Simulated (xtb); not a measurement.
# GFN2-xTB run of CHBCl2Se (SMILES ClB(Cl)C=[Se])

Aim: a structure relaxation of CHBCl2Se. 

Program for the calculation: xtb 6.7.1.

4 further runs of the same task are left out: 4 set aside as unsound or not needed.

**1. The molecule**

CHBCl2Se: 6 atoms, total charge 0, spin state singlet. As SMILES, `ClB(Cl)C=[Se]`. All atoms were displaced at random from a relaxed shape. The run starts from this shape.

Bond lengths: Cl1–B2 1.594 Å, B2–Cl3 1.693 Å, B2–C4 1.632 Å, C4–Se5 1.702 Å, C4–H6 1.149 Å. Angles: Cl1–B2–Cl3 119.9°, Cl1–B2–C4 122.6°, Cl3–B2–C4 117.5°, B2–C4–Se5 125.2°, B2–C4–H6 116.3°, Se5–C4–H6 118.0°.

**2. A geometry optimisation at GFN2-xTB**

start.xyz

```xyz
6
start
Cl    -1.10178000    -1.72806000     0.72386000
B     -0.05191000    -0.79120000    -0.02414000
Cl     1.29746000    -1.47536000    -0.78414000
C     -0.17275000     0.83640000    -0.02639000
Se     0.98907000     1.90570000    -0.66071000
H     -1.05344000     1.28245000     0.56153000
```

Run with:

```bash
xtb start.xyz --opt normal > xtb.out 2> xtb.err
```

Standard output:

```text
* xtb version 6.7.1
[...]
          :  # basis functions                  39          :
[...]
          :  # electrons                        28          :
[...]
          :  Hamiltonian                  GFN2-xTB          :
[...]
          :  net charge                          0          :
          :  unpaired electrons                  0          :
[...]
   *** convergence criteria satisfied after 16 iterations ***
[...]
   *** GEOMETRY OPTIMIZATION CONVERGED AFTER 10 ITERATIONS ***
[...]
   *** convergence criteria satisfied after 3 iterations ***
[...]
         ::                     SUMMARY                     ::
         :::::::::::::::::::::::::::::::::::::::::::::::::::::
         :: total energy             -16.181200375429 Eh    ::
         :: gradient norm              0.000788321590 Eh/a0 ::
         :: HOMO-LUMO gap              0.538175669597 eV    ::
         ::.................................................::
         :: SCC energy               -16.245716451806 Eh    ::
         :: -> isotropic ES            0.035567381571 Eh    ::
         :: -> anisotropic ES         -0.000499023020 Eh    ::
         :: -> anisotropic XC          0.004081245248 Eh    ::
         :: -> dispersion             -0.005513715686 Eh    ::
         :: repulsion energy           0.064516076377 Eh    ::
         :: add. restraining           0.000000000000 Eh    ::
         :: total charge               0.000000000000 e     ::
         :::::::::::::::::::::::::::::::::::::::::::::::::::::
[...]
        14        1.9999           -0.3793483             -10.3226 (HOMO)
        15        0.0001           -0.3595707              -9.7844 (LUMO)
[...]
     #   Z          covCN         q      C6AA      α(0)
     1  17 Cl       0.923    -0.195   105.288    15.698
     2   5 B        2.576     0.388    16.554     6.940
     3  17 Cl       0.929    -0.171   104.516    15.640
     4   6 C        2.825    -0.086    30.154     8.998
     5  34 Se       1.014    -0.003   226.900    26.397
     6   1 H        0.926     0.068     2.112     2.272
[...]
     #   Z sym  total        # sym  WBO       # sym  WBO       # sym  WBO
 ---------------------------------------------------------------------------
     1  17 Cl   1.254 --     2 B    1.105
     2   5 B    3.399 --     3 Cl   1.139     4 C    1.112     1 Cl   1.105
     3  17 Cl   1.291 --     2 B    1.139
     4   6 C    3.955 --     5 Se   1.842     2 B    1.112     6 H    0.969
     5  34 Se   2.019 --     4 C    1.842
     6   1 H    0.995 --     4 C    0.969
 ---------------------------------------------------------------------------
[...]
molecular dipole:
                 x           y           z       tot (Debye)
 q only:       -0.102       0.588       0.047
   full:       -0.299       0.117       0.184       0.941
molecular quadrupole (traceless):
[...]
          | TOTAL ENERGY              -16.181200375429 Eh   |
          | GRADIENT NORM               0.000788321590 Eh/α |
          | HOMO-LUMO GAP               0.538175669597 eV   |
           -------------------------------------------------
[...]
```

Standard error:

```text
normal termination of xtb
```

It also wrote xtbopt.xyz:

```text
6
 energy: -16.181200375429 gnorm: 0.000788321590 xtb: 6.7.1
Cl          -1.20547363776595       -1.72953661510435        0.73024769247658
B           -0.01053534761393       -0.73737230800797       -0.01336072361106
Cl           1.33010262580943       -1.46448259276061       -0.79516139904818
C           -0.15885089579083        0.79747429365435        0.02997711667085
Se           0.96689554244250        1.94102783019103       -0.71014693050372
H           -1.01548828708122        1.22281939202756        0.54845424401554
```

Run time: 0.28 s. Hardware: 1 thread of Intel Xeon at 2.50GHz (Skylake/Cascade Lake), shared host.

Step by step:

| step | energy from the first frame kept (eV) |
| --- | --- |
| 0 | 0.0000 |
| 1 | -0.2345 |
| 2 | -0.2638 |
| 3 | -0.3306 |
| 4 | -0.3378 |
| 5 | -0.3452 |
| 6 | -0.3469 |
| 7 | -0.3480 |
| 8 | -0.3483 |
| 9 | -0.3483 |

After the run. Bond lengths: Cl1–B2 1.722 Å, B2–Cl3 1.714 Å, B2–C4 1.543 Å, C4–Se5 1.767 Å, C4–H6 1.088 Å. Angles: Cl1–B2–Cl3 119.7°, Cl1–B2–C4 119.6°, Cl3–B2–C4 120.7°, B2–C4–Se5 124.8°, B2–C4–H6 118.6°, Se5–C4–H6 116.6°.

**3. What came out**

At GFN2-xTB:

| quantity | value |
| --- | --- |
| total energy at the end | -16.18120 Eh |
| dipole moment | 0.94 D |
| HOMO energy | -10.32 eV |
| LUMO energy | -9.78 eV |
| HOMO–LUMO gap | 0.54 eV |
| dispersion energy | -14.48 kJ/mol |
| mean polarisability (D4 model) | 75.9 bohr³ |

What this shows: At the final geometry: Bond lengths: Cl1–B2 1.722 Å, B2–Cl3 1.714 Å, B2–C4 1.543 Å, C4–Se5 1.767 Å, C4–H6 1.088 Å. Angles: Cl1–B2–Cl3 119.7°, Cl1–B2–C4 119.6°, Cl3–B2–C4 120.7°, B2–C4–Se5 124.8°, B2–C4–H6 118.6°, Se5–C4–H6 116.6°. The optimisation took 10 steps and changed the energy by -0.348 eV. Mulliken charges run from -0.20 on Cl1 to +0.39 on B2.
